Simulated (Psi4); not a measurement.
**SiCl2F (SMILES F[Si](Cl)Cl) at UHF/3-21G**

Aim: the vertical doublet–quartet gap of SiCl2F at UHF/3-21G, from 2 runs. 

Program for the calculation: Psi4 1.11.

1 further run of the same task is left out (set aside as unsound or not needed).

## 1. The molecule

The species is SiCl2F (4 atoms), meant as a doublet with charge 0. SMILES: `F[Si](Cl)Cl`. Geometry: relaxed at GFN2-xTB.

Bond lengths: F1–Si2 1.619 Å, Si2–Cl3 2.009 Å, Si2–Cl4 2.009 Å. Angles: F1–Si2–Cl3 104.6°, F1–Si2–Cl4 104.6°, Cl3–Si2–Cl4 115.3°.

## 2. The energy at UHF/3-21G

The input, job.inp:

```
memory 1600 mb

molecule {
  0 2
  F      1.188320    -0.376450     0.907180
  Si     0.062910    -0.422220    -0.255610
  Cl    -1.686390    -0.399210     0.731740
  Cl     0.435160     1.197870    -1.383320
  units angstrom
  symmetry c1
  no_reorient
  no_com
}

set basis 3-21G
set reference uhf
set puream true
set e_convergence 1e-09
set d_convergence 1e-08
set scf_type pk
set maxiter 200

result, w = energy("scf", return_wfn=True)
oeprop(w, "MULLIKEN_CHARGES", "DIPOLE", "LOWDIN_CHARGES")
```

Started as:

```bash
psi4 -i job.inp -o job.out -n 1
```

job.out, cut to the lines that bear on the results:

```text
[...]
  Running in c1 symmetry.
[...]
  Nuclear repulsion =  267.856066824226446
[...]
  Multiplicity = 2
[...]
  Nalpha       = 29
  Nbeta        = 28
[...]
    Number of basis functions: 48
[...]
   @UHF iter   1: -1300.92114039446665   -2.23254e-01   7.03829e-03 ADIIS/DIIS
[...]
   @UHF iter  12: -1300.98448276552472   -4.32010e-12   7.24636e-09 DIIS
[...]
   @S^2 Observed:                7.536289052E-01
[...]
    Orbital Energies [Eh]
    ---------------------
    Alpha Occupied:
       1A   -104.140424     2A   -104.140344     3A    -68.471673
       4A    -26.180478     5A    -10.538604     6A    -10.538337
       7A     -8.003513     8A     -8.003394     9A     -7.997265
      10A     -7.997240    11A     -7.996610    12A     -7.996534
      13A     -6.278596    14A     -4.376228    15A     -4.371693
      16A     -4.368828    17A     -1.607742    18A     -1.185349
      19A     -1.152877    20A     -0.782846    21A     -0.687383
      22A     -0.681622    23A     -0.656141    24A     -0.575133
      25A     -0.551719    26A     -0.523944    27A     -0.511468
      28A     -0.498132    29A     -0.398928
    Alpha Virtual:
[...]
  @UHF Final Energy: -1300.98448276552472
   => Energetics <=
    Nuclear Repulsion Energy =            267.8560668242264455
    One-Electron Energy =               -2335.9235197395773866
    Two-Electron Energy =                 767.0829701498264512
    Total Energy =                      -1300.9844827655247173
  UHF NO Occupations:
  HONO-2 :   27  A 1.9996238
  HONO-1 :   28  A 1.9989015
[...]
 Multipole Moments:
 ------------------------------------------------------------------------------------
     Multipole            Electronic (a.u.)      Nuclear  (a.u.)        Total (a.u.)
 ------------------------------------------------------------------------------------
 L = 1.  Multiply by 2.5417464519 to convert [e a0] to [Debye]
 Dipole X            :         18.3490486          -18.3214428            0.0276058
 Dipole Y            :         -8.8146117            8.0844184           -0.7301933
 Dipole Z            :         11.7424295          -12.2657965           -0.5233670
 Magnitude           :                                                    0.8988089
[...]
  Mulliken Charges: (a.u.)
   Center  Symbol    Alpha    Beta     Spin     Total
       1     F     4.76128  4.72382  0.03746 -0.48510
       2    SI     6.75557  5.92218  0.83339  1.32225
       3    CL     8.74159  8.67699  0.06459 -0.41858
       4    CL     8.74156  8.67701  0.06455 -0.41857
   Total alpha = 29.00000, Total beta = 28.00000, Total charge =  0.00000
  Lowdin Charges: (a.u.)
   Center  Symbol    Alpha    Beta     Spin     Total
       1     F     4.70616  4.66136  0.04479 -0.36752
       2    SI     6.97471  6.20326  0.77144  0.82203
[...]
```

Wall time 2 s (1 thread of Intel Xeon Platinum 8259CL at 2.50GHz (Skylake/Cascade Lake), shared host); peak memory 0.19 GiB.

## 3. The quartet: energy and gradient at UHF/3-21G

The input, calc.inp:

```
memory 1600 mb

molecule molecule1 {
  0 4
  F      1.188320    -0.376450     0.907180
  Si     0.062910    -0.422220    -0.255610
  Cl    -1.686390    -0.399210     0.731740
  Cl     0.435160     1.197870    -1.383320
  symmetry c1
  no_reorient
  no_com
}

set {
  basis         3-21G
  reference     uhf
  puream        true
  e_convergence 1e-09
  d_convergence 1e-08
  scf_type      pk
  maxiter       200
}

E, wfn = gradient("scf", return_wfn=True)
oeprop(wfn, "MAYER_INDICES", "QUADRUPOLE", "MULLIKEN_CHARGES")
```

Started as:

```bash
psi4 -i calc.inp -o calc.out -n 1
```

calc.out, cut to the lines that bear on the results:

```text
[...]
  Running in c1 symmetry.
[...]
  Nuclear repulsion =  267.856066824226446
[...]
  Multiplicity = 4
[...]
  Nalpha       = 30
  Nbeta        = 27
[...]
    Number of basis functions: 48
[...]
   @UHF iter   1: -1300.59820747185813    9.96787e-02   6.85259e-03 DIIS/ADIIS
[...]
   @UHF iter  27: -1300.66383626184415   -3.18323e-12   5.69929e-09 DIIS
[...]
   @S^2 Observed:                3.761350910E+00
[...]
  @UHF Final Energy: -1300.66383626184415
   => Energetics <=
    Nuclear Repulsion Energy =            267.8560668242264455
    One-Electron Energy =               -2335.7670353901621638
    Two-Electron Energy =                 767.2471323040917923
    Total Energy =                      -1300.6638362618441533
  UHF NO Occupations:
  HONO-2 :   28  A 1.0000000
  HONO-1 :   29  A 1.0000000
[...]
  -Total Gradient:
     Atom            X                  Y                   Z
    ------   -----------------  -----------------  -----------------
       1       -0.012039162026    -0.009114467323    -0.018973780635
       2       -0.064334724380     0.114422795611     0.021798451074
       3        0.128204415623     0.015136406995    -0.091177739242
       4       -0.051830529213    -0.120444735288     0.088353068780
[...]
 Multipole Moments:
 ------------------------------------------------------------------------------------
     Multipole            Electronic (a.u.)      Nuclear  (a.u.)        Total (a.u.)
 ------------------------------------------------------------------------------------
 L = 1.  Multiply by 2.5417464519 to convert [e a0] to [Debye]
 Dipole X            :         17.9436998          -18.3214428           -0.3777430
 Dipole Y            :         -8.1929032            8.0844184           -0.1084847
 Dipole Z            :         11.8051979          -12.2657965           -0.4605986
 Magnitude           :                                                    0.6054831
 L = 2.  Multiply by 1.3450342976 to convert [e a0^2] to [Debye ang]
 Quadrupole XX       :       -264.5802811          229.7267074          -34.8535737
 Quadrupole XY       :        -55.7823076           56.8097742            1.0274667
[...]
```

It took 2.5 s on 1 thread of Intel Xeon Platinum 8259CL at 2.50GHz (Skylake/Cascade Lake), shared host; peak memory 0.19 GiB.

## 4. Summary of results

Level: UHF/3-21G.

| quantity | value |
| --- | --- |
| doublet: total energy | -1300.98448 Eh |
| doublet: dipole moment | 2.28 D |
| doublet: HOMO energy (highest over α and β) | -10.86 eV |
| doublet: LUMO energy (lowest over α and β) | -0.61 eV |
| doublet: ⟨S²⟩ | 0.754 |
| quartet: total energy | -1300.66384 Eh |
| quartet: dipole moment | 1.54 D |
| quartet: HOMO energy (highest over α and β) | -4.46 eV |
| quartet: ⟨S²⟩ | 3.761 |
| quartet: largest force on an atom | 8.130 eV/Å |
| vertical energy of the quartet above the doublet | 8.725 eV |

At this shape the quartet lies 8.73 eV (842 kJ/mol) above the doublet.
